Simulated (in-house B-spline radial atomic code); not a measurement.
**Og⁶⁺: excited configurations**

Aim: the energies of several excited configurations of Og⁶⁺ above a reference configuration, each from its own self-consistent run.

Method: Dirac-Hartree-Fock, average of configuration, Fermi nucleus, basis-set limit. Code: in-house B-spline radial atomic code version 1.

## Step 1: The system

* element: oganesson (Z = 118)
* charge: +6
* electrons: 112
* configuration: [Rn] 5f14 6d10 7s2
* Hamiltonian: Dirac-Coulomb
* nucleus: Fermi, rms radius 6.135 fm

The outer shells:

[Rn] 5f14 6d10 7s2
```
[Rn] core
5f [↑↓][↑↓][↑↓][↑↓][↑↓][↑↓][↑↓]
6d [↑↓][↑↓][↑↓][↑↓][↑↓]
7s [↑↓]
```

The configuration is taken from the isoelectronic series, and need not be the lowest at this charge.

The run's settings:

```ini
Z = 118
electrons = 112.0
configuration = [Rn] 5f14 6d10 7s2
hamiltonian = dirac
method = hf
spin_polarised = False
nucleus = fermi
rms_radius = 6.1351936736526005
mass_number = 295
atomic_mass = 295.216178
speed_of_light = 137.035999084
```

From the earlier run of the reference: total energy -54799.039055 hartree. Levels, eight at most:

```
orbital  occupation  energy (eV)  <r> (bohr)
  6s1/2           2      -309.53      0.8118
  6p1/2           2      -257.34      0.8527
  5f5/2           6      -242.69      0.6061
  5f7/2           8      -232.63      0.6197
  6p3/2           4      -179.42       1.055
  6d3/2           4      -111.52       1.226
  6d5/2           6      -104.37       1.295
  7s1/2           2      -92.678       1.685
```

## Step 2: Run with [Rn] 5f14 6d10 7s1 9f1

The settings differ from step 1 so:

```diff
@@ -2,3 +2,3 @@
 electrons = 112.0
-configuration = [Rn] 5f14 6d10 7s2
+configuration = [Rn] 5f14 6d10 7s1 9f1
 hamiltonian = dirac
```

The program writes no log. Results of the run, from its result record (rounded, main fields):

```text
{
  "status": "converged",
  "iterations": 9,
  "energy [hartree]": {"total": -54796.1799305, "kinetic": 83621.2512725, "nuclear": -156434.740976, "coulomb": 18763.7706964, "exact_exchange": -746.460923658},
  "breit [hartree]": {"gaunt": 109.8446, "retardation": -10.8556, "frequency_dependence": -3.193107},
  "qed [hartree]": {"uehling": -46.83904, "wichmann_kroll": 3.025239},
  "recoil [hartree]": 0.04427102,
  "orbitals [hartree, bohr; first row names the columns]": [
    ["name", "occ", "eps", "<r>"],
    ["1s1/2", 2.0, -8188.148, 0.0088238],
    ["2s1/2", 2.0, -1721.6502, 0.036121],
    ["2p1/2", 2.0, -1684.5866, 0.027434],
    ["2p3/2", 4.0, -1141.4131, 0.041968],
    ["3s1/2", 2.0, -474.0427, 0.09676],
    ["3p1/2", 2.0, -454.58067, 0.088795],
    ["3p3/2", 4.0, -321.19101, 0.11464],
    ["3d3/2", 4.0, -289.50787, 0.097522],
    ["3d5/2", 6.0, -268.5337, 0.1043],
    ["4s1/2", 2.0, -143.82397, 0.20797],
    ["4p1/2", 2.0, -133.86968, 0.20281],
    ["4p3/2", 4.0, -94.873181, 0.2485],
    ["4d3/2", 4.0, -79.117119, 0.23947],
    ["4d5/2", 6.0, -73.202277, 0.25121],
    ["5s1/2", 2.0, -42.722951, 0.40991],
    ["5p1/2", 2.0, -38.021655, 0.41407],
    ["5p3/2", 4.0, -26.498043, 0.49965],
    ["4f5/2", 6.0, -52.643828, 0.23011],
    ["4f7/2", 8.0, -50.894918, 0.23552],
    ["5d3/2", 4.0, -19.499139, 0.52229],
    ["5d5/2", 6.0, -17.907388, 0.54628],
    ["6s1/2", 2.0, -11.782303, 0.81302],
    ["6p1/2", 2.0, -9.8727548, 0.85171],
    ["6p3/2", 4.0, -6.9955954, 1.0494],
    ["5f5/2", 6.0, -9.3416111, 0.6058],
    ["5f7/2", 8.0, -8.9718983, 0.61945],
    ["6d3/2", 4.0, -4.4894355, 1.2144],
    ["6d5/2", 6.0, -4.2199713, 1.2804],
    ["7s1/2", 1.0, -3.7723667, 1.6564],
    ["9f5/2", 0.42857, -0.53104531, 9.093],
    ["9f7/2", 0.57143, -0.52841215, 9.1462]
  ],
  "sum_r [bohr^k]": {"-1": 1327.291, "1": 58.15376, "2": 135.6692},
  "energy_minus_base [hartree]": 2.85912442
}
```

Wall time 2.1 s (1 thread, shared host).

energy_minus_base is the energy less that of the reference run.

## Step 3: Run with [Xe] 4f14 5d9 5f14 6s2 6p6 6d10 7s2 10p1

The settings differ from step 2 so:

```diff
@@ -2,3 +2,3 @@
 electrons = 112.0
-configuration = [Rn] 5f14 6d10 7s1 9f1
+configuration = [Xe] 4f14 5d9 5f14 6s2 6p6 6d10 7s2 10p1
 hamiltonian = dirac
```

Main fields:

```text
{
  "status": "converged",
  "iterations": 10,
  "energy [hartree]": {"total": -54781.8127999, "kinetic": 83612.2009892, "nuclear": -156349.251607, "coulomb": 18699.1208446, "exact_exchange": -743.883026385},
  "breit [hartree]": {"gaunt": 109.827, "retardation": -10.85236, "frequency_dependence": -3.193217},
  "qed [hartree]": {"uehling": -46.84765, "wichmann_kroll": 3.025751},
  "recoil [hartree]": 0.04429195,
  "orbitals [hartree, bohr; first row names the columns]": [
    ["name", "occ", "eps", "<r>"],
    ["1s1/2", 2.0, -8188.9281, 0.0088238],
    ["2s1/2", 2.0, -1722.4468, 0.03612],
    ["2p1/2", 2.0, -1685.3804, 0.027433],
    ["2p3/2", 4.0, -1142.2025, 0.041967],
    ["3s1/2", 2.0, -474.78925, 0.096755],
    ["3p1/2", 2.0, -455.32969, 0.088791],
    ["3p3/2", 4.0, -321.9252, 0.11463],
    ["3d3/2", 4.0, -290.24991, 0.097518],
    ["3d5/2", 6.0, -269.27169, 0.10429],
    ["4s1/2", 2.0, -144.51984, 0.20794],
    ["4p1/2", 2.0, -134.56122, 0.20279],
    ["4p3/2", 4.0, -95.554349, 0.24844],
    ["4d3/2", 4.0, -79.791971, 0.23963],
    ["4d5/2", 6.0, -73.873928, 0.25139],
    ["5s1/2", 2.0, -43.30749, 0.40914],
    ["5p1/2", 2.0, -38.579031, 0.41321],
    ["5p3/2", 4.0, -26.987703, 0.49819],
    ["4f5/2", 6.0, -53.329468, 0.22998],
    ["4f7/2", 8.0, -51.579282, 0.23538],
    ["5d3/2", 3.6, -20.025711, 0.52264],
    ["5d5/2", 5.4, -18.421315, 0.54654],
    ["5f5/2", 6.0, -9.7903913, 0.59982],
    ["5f7/2", 8.0, -9.4128925, 0.6129],
    ["6s1/2", 2.0, -12.138886, 0.80475],
    ["6p1/2", 2.0, -10.197113, 0.84355],
    ["6p3/2", 4.0, -7.2402138, 1.0374],
    ["6d3/2", 4.0, -4.6718945, 1.189],
    ["6d5/2", 6.0, -4.3867173, 1.2526],
    ["7s1/2", 2.0, -3.8395304, 1.6314],
    ["10p1/2", 0.33333, -0.66479996, 7.8398],
    ["10p3/2", 0.66667, -0.60835852, 8.5703]
  ],
  "sum_r [bohr^k]": {"-1": 1326.567, "1": 57.98287, "2": 120.8},
  "energy_minus_base [hartree]": 17.2262551
}
```

Wall time 2.3 s (1 thread, shared host).

## Step 4: Configuration [Rn] 5f14 6d10 7s1 9d1

The settings differ from step 3 so:

```diff
@@ -2,3 +2,3 @@
 electrons = 112.0
-configuration = [Xe] 4f14 5d9 5f14 6s2 6p6 6d10 7s2 10p1
+configuration = [Rn] 5f14 6d10 7s1 9d1
 hamiltonian = dirac
```

Main fields:

```text
{
  "status": "converged",
  "iterations": 9,
  "energy [hartree]": {"total": -54796.3517957, "kinetic": 83621.4329704, "nuclear": -156438.499697, "coulomb": 18767.1769276, "exact_exchange": -746.461996992},
  "breit [hartree]": {"gaunt": 109.8449, "retardation": -10.85564, "frequency_dependence": -3.193114},
  "qed [hartree]": {"uehling": -46.83903, "wichmann_kroll": 3.025238},
  "recoil [hartree]": 0.04427136,
  "orbitals [hartree, bohr; first row names the columns]": [
    ["name", "occ", "eps", "<r>"],
    ["1s1/2", 2.0, -8188.1161, 0.0088238],
    ["2s1/2", 2.0, -1721.6185, 0.036121],
    ["2p1/2", 2.0, -1684.5549, 0.027434],
    ["2p3/2", 4.0, -1141.3815, 0.041968],
    ["3s1/2", 2.0, -474.01177, 0.09676],
    ["3p1/2", 2.0, -454.54967, 0.088795],
    ["3p3/2", 4.0, -321.16015, 0.11464],
    ["3d3/2", 4.0, -289.47691, 0.097522],
    ["3d5/2", 6.0, -268.5028, 0.1043],
    ["4s1/2", 2.0, -143.79328, 0.20797],
    ["4p1/2", 2.0, -133.83899, 0.20281],
    ["4p3/2", 4.0, -94.842478, 0.2485],
    ["4d3/2", 4.0, -79.086453, 0.23947],
    ["4d5/2", 6.0, -73.171616, 0.25121],
    ["5s1/2", 2.0, -42.692379, 0.40991],
    ["5p1/2", 2.0, -37.991096, 0.41407],
    ["5p3/2", 4.0, -26.467449, 0.49965],
    ["4f5/2", 6.0, -52.613096, 0.23011],
    ["4f7/2", 8.0, -50.864188, 0.23552],
    ["5d3/2", 4.0, -19.46857, 0.52229],
    ["5d5/2", 6.0, -17.876837, 0.54628],
    ["6s1/2", 2.0, -11.752281, 0.81303],
    ["6p1/2", 2.0, -9.842857, 0.8517],
    ["6p3/2", 4.0, -6.9657121, 1.0493],
    ["5f5/2", 6.0, -9.3109633, 0.60582],
    ["5f7/2", 8.0, -8.9412588, 0.61947],
    ["6d3/2", 4.0, -4.4593286, 1.2144],
    ["6d5/2", 6.0, -4.1898912, 1.2804],
    ["7s1/2", 1.0, -3.7428963, 1.6568],
    ["9d3/2", 0.4, -0.70963562, 7.0757],
    ["9d5/2", 0.6, -0.69593087, 7.2228]
  ],
  "sum_r [bohr^k]": {"-1": 1327.323, "1": 56.19512, "2": 99.33237},
  "energy_minus_base [hartree]": 2.68725922
}
```

Run time: 2.1 s. Hardware: 1 thread, shared host.

## Step 5: [Rn] 5f13 6d10 7s2 9p1

The settings differ from step 4 so:

```diff
@@ -2,3 +2,3 @@
 electrons = 112.0
-configuration = [Rn] 5f14 6d10 7s1 9d1
+configuration = [Rn] 5f13 6d10 7s2 9p1
 hamiltonian = dirac
```

Main fields:

```text
{
  "status": "converged",
  "iterations": 10,
  "energy [hartree]": {"total": -54791.4481525, "kinetic": 83623.1036421, "nuclear": -156385.579519, "coulomb": 18715.9641259, "exact_exchange": -744.936401021},
  "breit [hartree]": {"gaunt": 109.8636, "retardation": -10.85826, "frequency_dependence": -3.193673},
  "qed [hartree]": {"uehling": -46.84651, "wichmann_kroll": 3.02568},
  "recoil [hartree]": 0.04427652,
  "orbitals [hartree, bohr; first row names the columns]": [
    ["name", "occ", "eps", "<r>"],
    ["1s1/2", 2.0, -8188.6127, 0.0088238],
    ["2s1/2", 2.0, -1722.1587, 0.036121],
    ["2p1/2", 2.0, -1685.0819, 0.027434],
    ["2p3/2", 4.0, -1141.9273, 0.041969],
    ["3s1/2", 2.0, -474.59181, 0.096759],
    ["3p1/2", 2.0, -455.12367, 0.088796],
    ["3p3/2", 4.0, -321.73649, 0.11464],
    ["3d3/2", 4.0, -290.04964, 0.097521],
    ["3d5/2", 6.0, -269.07743, 0.1043],
    ["4s1/2", 2.0, -144.35609, 0.20794],
    ["4p1/2", 2.0, -134.39904, 0.20279],
    ["4p3/2", 4.0, -95.391224, 0.24846],
    ["4d3/2", 4.0, -79.635427, 0.23941],
    ["4d5/2", 6.0, -73.718154, 0.25114],
    ["5s1/2", 2.0, -43.197868, 0.40941],
    ["5p1/2", 2.0, -38.484777, 0.41354],
    ["5p3/2", 4.0, -26.917531, 0.49853],
    ["4f5/2", 6.0, -53.160893, 0.23027],
    ["4f7/2", 8.0, -51.411047, 0.23568],
    ["5d3/2", 4.0, -19.888014, 0.52051],
    ["5d5/2", 6.0, -18.284698, 0.54416],
    ["6s1/2", 2.0, -12.065117, 0.8054],
    ["6p1/2", 2.0, -10.124679, 0.84432],
    ["6p3/2", 4.0, -7.174981, 1.0386],
    ["5f5/2", 5.5714, -9.7180814, 0.60033],
    ["5f7/2", 7.4286, -9.3429237, 0.61346],
    ["6d3/2", 4.0, -4.6103295, 1.1933],
    ["6d5/2", 6.0, -4.3262009, 1.2573],
    ["7s1/2", 2.0, -3.7845745, 1.633],
    ["9p1/2", 0.33333, -0.95899089, 5.4358],
    ["9p3/2", 0.66667, -0.86170668, 6.0498]
  ],
  "sum_r [bohr^k]": {"-1": 1326.874, "1": 55.47564, "2": 81.6206},
  "energy_minus_base [hartree]": 7.59090249
}
```

Run time: 2.1 s. Hardware: 1 thread, shared host.

## Step 6: [Rn] 5f14 6d9 7s2 7p1

The settings differ from step 5 so:

```diff
@@ -2,3 +2,3 @@
 electrons = 112.0
-configuration = [Rn] 5f13 6d10 7s2 9p1
+configuration = [Rn] 5f14 6d9 7s2 7p1
 hamiltonian = dirac
```

Main fields:

```text
{
  "status": "converged",
  "iterations": 10,
  "energy [hartree]": {"total": -54797.6996868, "kinetic": 83627.3534505, "nuclear": -156466.784384, "coulomb": 18787.9933745, "exact_exchange": -746.262128142},
  "breit [hartree]": {"gaunt": 109.8535, "retardation": -10.85644, "frequency_dependence": -3.193109},
  "qed [hartree]": {"uehling": -46.84498, "wichmann_kroll": 3.025592},
  "recoil [hartree]": 0.04426889,
  "orbitals [hartree, bohr; first row names the columns]": [
    ["name", "occ", "eps", "<r>"],
    ["1s1/2", 2.0, -8187.9146, 0.0088238],
    ["2s1/2", 2.0, -1721.4388, 0.036121],
    ["2p1/2", 2.0, -1684.3698, 0.027434],
    ["2p3/2", 4.0, -1141.2013, 0.041968],
    ["3s1/2", 2.0, -473.83328, 0.096759],
    ["3p1/2", 2.0, -454.36955, 0.088795],
    ["3p3/2", 4.0, -320.97897, 0.11464],
    ["3d3/2", 4.0, -289.29553, 0.097522],
    ["3d5/2", 6.0, -268.32118, 0.1043],
    ["4s1/2", 2.0, -143.61241, 0.20796],
    ["4p1/2", 2.0, -133.6554, 0.20281],
    ["4p3/2", 4.0, -94.659193, 0.2485],
    ["4d3/2", 4.0, -78.900532, 0.23948],
    ["4d5/2", 6.0, -72.985707, 0.25121],
    ["5s1/2", 2.0, -42.510295, 0.40985],
    ["5p1/2", 2.0, -37.803891, 0.41407],
    ["5p3/2", 4.0, -26.282252, 0.49971],
    ["4f5/2", 6.0, -52.428309, 0.2301],
    ["4f7/2", 8.0, -50.679315, 0.23551],
    ["5d3/2", 4.0, -19.27951, 0.5228],
    ["5d5/2", 6.0, -17.687933, 0.54686],
    ["6s1/2", 2.0, -11.569647, 0.8099],
    ["6p1/2", 2.0, -9.638863, 0.84961],
    ["6p3/2", 4.0, -6.7466031, 1.0493],
    ["5f5/2", 6.0, -9.1223548, 0.60535],
    ["5f7/2", 8.0, -8.7526793, 0.61898],
    ["6d3/2", 3.6, -4.2526423, 1.2152],
    ["6d5/2", 5.4, -3.9816542, 1.281],
    ["7s1/2", 2.0, -3.5264149, 1.6701],
    ["7p1/2", 0.33333, -2.9690157, 1.8265],
    ["7p3/2", 0.66667, -2.3670155, 2.2262]
  ],
  "sum_r [bohr^k]": {"-1": 1327.563, "1": 51.54813, "2": 48.45217},
  "energy_minus_base [hartree]": 1.33936817
}
```

Run time: 1.9 s. Hardware: 1 thread, shared host.

## Step 7: [Rn] 5f13 6d10 7s2 8f1

The settings differ from step 6 so:

```diff
@@ -2,3 +2,3 @@
 electrons = 112.0
-configuration = [Rn] 5f14 6d9 7s2 7p1
+configuration = [Rn] 5f13 6d10 7s2 8f1
 hamiltonian = dirac
```

Main fields:

```text
{
  "status": "converged",
  "iterations": 10,
  "energy [hartree]": {"total": -54791.2933493, "kinetic": 83622.7651167, "nuclear": -156384.107095, "coulomb": 18714.9866634, "exact_exchange": -744.938034887},
  "breit [hartree]": {"gaunt": 109.8626, "retardation": -10.85812, "frequency_dependence": -3.193605},
  "qed [hartree]": {"uehling": -46.84643, "wichmann_kroll": 3.025673},
  "recoil [hartree]": 0.04427669,
  "orbitals [hartree, bohr; first row names the columns]": [
    ["name", "occ", "eps", "<r>"],
    ["1s1/2", 2.0, -8188.6243, 0.0088238],
    ["2s1/2", 2.0, -1722.1687, 0.036121],
    ["2p1/2", 2.0, -1685.0922, 0.027434],
    ["2p3/2", 4.0, -1141.9369, 0.041969],
    ["3s1/2", 2.0, -474.60035, 0.096759],
    ["3p1/2", 2.0, -455.13228, 0.088796],
    ["3p3/2", 4.0, -321.74496, 0.11464],
    ["3d3/2", 4.0, -290.0583, 0.097521],
    ["3d5/2", 6.0, -269.08602, 0.1043],
    ["4s1/2", 2.0, -144.36447, 0.20794],
    ["4p1/2", 2.0, -134.40741, 0.20279],
    ["4p3/2", 4.0, -95.399643, 0.24846],
    ["4d3/2", 4.0, -79.643974, 0.23941],
    ["4d5/2", 6.0, -73.726709, 0.25114],
    ["5s1/2", 2.0, -43.206309, 0.40941],
    ["5p1/2", 2.0, -38.493279, 0.41354],
    ["5p3/2", 4.0, -26.926086, 0.49853],
    ["4f5/2", 6.0, -53.169471, 0.23027],
    ["4f7/2", 8.0, -51.419633, 0.23568],
    ["5d3/2", 4.0, -19.896793, 0.52051],
    ["5d5/2", 6.0, -18.293491, 0.54416],
    ["6s1/2", 2.0, -12.073011, 0.80544],
    ["6p1/2", 2.0, -10.132795, 0.84439],
    ["6p3/2", 4.0, -7.1834899, 1.0387],
    ["5f5/2", 5.5714, -9.7270148, 0.60032],
    ["5f7/2", 7.4286, -9.3518652, 0.61345],
    ["6d3/2", 4.0, -4.6197433, 1.1934],
    ["6d5/2", 6.0, -4.3357885, 1.2573],
    ["7s1/2", 2.0, -3.7927288, 1.6336],
    ["8f5/2", 0.42857, -0.74183916, 6.2983],
    ["8f7/2", 0.57143, -0.73750218, 6.3443]
  ],
  "sum_r [bohr^k]": {"-1": 1326.862, "1": 55.9575, "2": 88.61736},
  "energy_minus_base [hartree]": 7.74570561
}
```

Wall time 2.1 s (1 thread, shared host).

## Step 8: The excitation energies

| net move | configuration | energy above the reference (eV) | largest <r> (bohr) |
| --- | --- | --- | --- |
| 6d → 7p | [Rn] 5f14 6d9 7s2 7p1 | 36.446 | 2.23 |
| 7s → 9d | [Rn] 5f14 6d10 7s1 9d1 | 73.124 | 7.22 |
| 7s → 9f | [Rn] 5f14 6d10 7s1 9f1 | 77.801 | 9.15 |
| 5f → 9p | [Rn] 5f13 6d10 7s2 9p1 | 206.56 | 6.05 |
| 5f → 8f | [Rn] 5f13 6d10 7s2 8f1 | 210.77 | 6.34 |
| 5d → 10p | [Xe] 4f14 5d9 5f14 6s2 6p6 6d10 7s2 10p1 | 468.75 | 8.57 |

Quantum defects of the promoted electron, δ = n − ζ/√(−2ε) with ζ = 7 and ε its orbital energy in hartree:

| promotion | δ |
| --- | --- |
| 7s → 9d | 3.090 |
| 7s → 9f | 2.198 |
| 5f → 9p | 3.765 |
| 5f → 8f | 2.244 |
| 5d → 10p | 3.750 |

What this shows: At the bottom stands 6d → 7p (36.446 eV), at the top 5d → 10p (468.75 eV). Koopmans' estimate of the ionisation threshold is 92.678 eV; 3 configurations exceed it by over 2 % and could autoionise. Two partly filled shells share a symmetry and can mix in the average, which may lower the energy, for: 5f → 8f. These are averages over configurations, without correlation, not spectroscopic levels.
